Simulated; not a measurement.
# CH2BN: interaction energy of a dimer with the counterpoise correction, by script

How strongly do two molecules of CH2BN bind, and how much of that is basis error? A script is to give the interaction energy of a dimer with the counterpoise correction; the system is CH2BN.

Computed with an electronic-structure code, driven from Python. Level of theory: Hartree-Fock/cc-pVDZ.

### Step 1. Starting point

Bond lengths: B1–C2 1.414 Å, B1–N3 1.350 Å, C2–N3 1.363 Å, B1–H4 1.177 Å, C2–H5 1.082 Å. Angles: B1–C2–N3 58.1°, B1–C2–H5 151.1°, N3–C2–H5 150.7°, C2–B1–N3 59.1°, C2–B1–H4 147.2°, N3–B1–H4 153.7°, B1–N3–C2 62.8°.

The script holds or builds the structure itself.

### Step 2. The code

dimer.py

```python
# -*- coding: utf-8 -*-
"""Interaction energy of two CH2BN molecules, with the counterpoise correction."""

from dataclasses import dataclass

import dft as az


@dataclass
class Settings:
    basis: str = "cc-pVDZ"
    functional: str = "HF"


opts = Settings()

FIRST = [
    ("B", (-0.6211, -0.2157, -0.2284)),
    ("C", (0.6361, 0.2231, 0.2476)),
    ("N", (0.2911, -1.0957, 0.2353)),
    ("H", (-1.6602, 0.0791, -0.6954)),
    ("H", (1.354, 1.009, 0.441)),
]
SECOND = [
    ("B", (-1.0624, -4.1141, -0.757)),
    ("C", (-1.8762, -4.7463, -1.7254)),
    ("N", (-2.0048, -3.4215, -1.4307)),
    ("H", (-0.1888, -4.2216, 0.024)),
    ("H", (-2.1607, -5.6169, -2.3012)),
]

def energy(atoms, ghosts=()):
    molecule = az.Crystal.molecule()
    for symbol, xyz in atoms:
        molecule = molecule.atom(symbol, xyz)
    calc = (
        molecule.calculation()
        .basis(gaussian=opts.basis)
        .functional(opts.functional)
    )
    deck = calc.input()
    if ghosts:
        deck = deck.set(az.key.basis.gaussian.ghost_atoms, [{"symbol": s, "position_ang": list(xyz)} for s, xyz in ghosts])
    return az.Session.from_dict(deck).plan().execute().report["free_energy_ev"]


def main():
    # ghost atoms carry the functions of the partner
    both = energy(FIRST + SECOND)
    alone = energy(FIRST) + energy(SECOND)
    ghosted = energy(FIRST, SECOND) + energy(SECOND, FIRST)
    print(f"dimer {both:.6f} eV")
    print(f"interaction, uncorrected   {(both - alone):8.3f} eV")
    print(f"interaction, counterpoise  {(both - ghosted):8.3f} eV")
    print(f"basis-set superposition    {(alone - ghosted):8.3f} eV")


if __name__ == "__main__":
    main()
```

### Step 3. Running it

Started as:

```console
$ python dimer.py
```

Output:

```text
dimer -6427.530987 eV
interaction, uncorrected     -0.010 eV
interaction, counterpoise     0.028 eV
basis-set superposition       0.038 eV
```

Wall time 2.7 s (1 thread of Intel Xeon Platinum 8488C (Sapphire Rapids), shared host); peak memory 0.22 GiB.

Lines on the test bed's own set-up are left out of the output.

A comment line of the script is reworded here; the code is as run.

### Step 4. The runs side by side

The 5 runs, in the order started:

```csv
run,system,ghost atoms,energy (eV),SCF cycles,CPU time (s)
1,C2H4B2N2,not set,-6427.5310,12,0.93
2,CH2BN,not set,-3213.7604,11,0.2
3,CH2BN,not set,-3213.7606,11,0.22
4,CH2BN,a list of 5,-3213.7827,14,0.43
5,CH2BN,a list of 5,-3213.7768,14,0.43
```

Totals carry meaning only in balanced differences at one level of theory.

### Step 5. Outcome

```
                        quantity      value
 interaction energy, uncorrected  -0.010 eV
interaction energy, counterpoise   0.028 eV
                   runs compared          5
```

The counterpoise correction turns the binding into repulsion: what looked like attraction was the basis set's error. Uncorrected it is -0.010 eV, with the counterpoise correction 0.028 eV; the difference, 0.04 eV, is the superposition error. The sign changes with the correction, so this basis doesn't settle it. The dimer is a generated trial pose of unrelaxed monomers, not a minimum, so the figure is no binding energy, and the basis set is small. This level lacks the dispersion part of the attraction (electrostatics and induction are there), which can decide the sign where the interaction is weak.
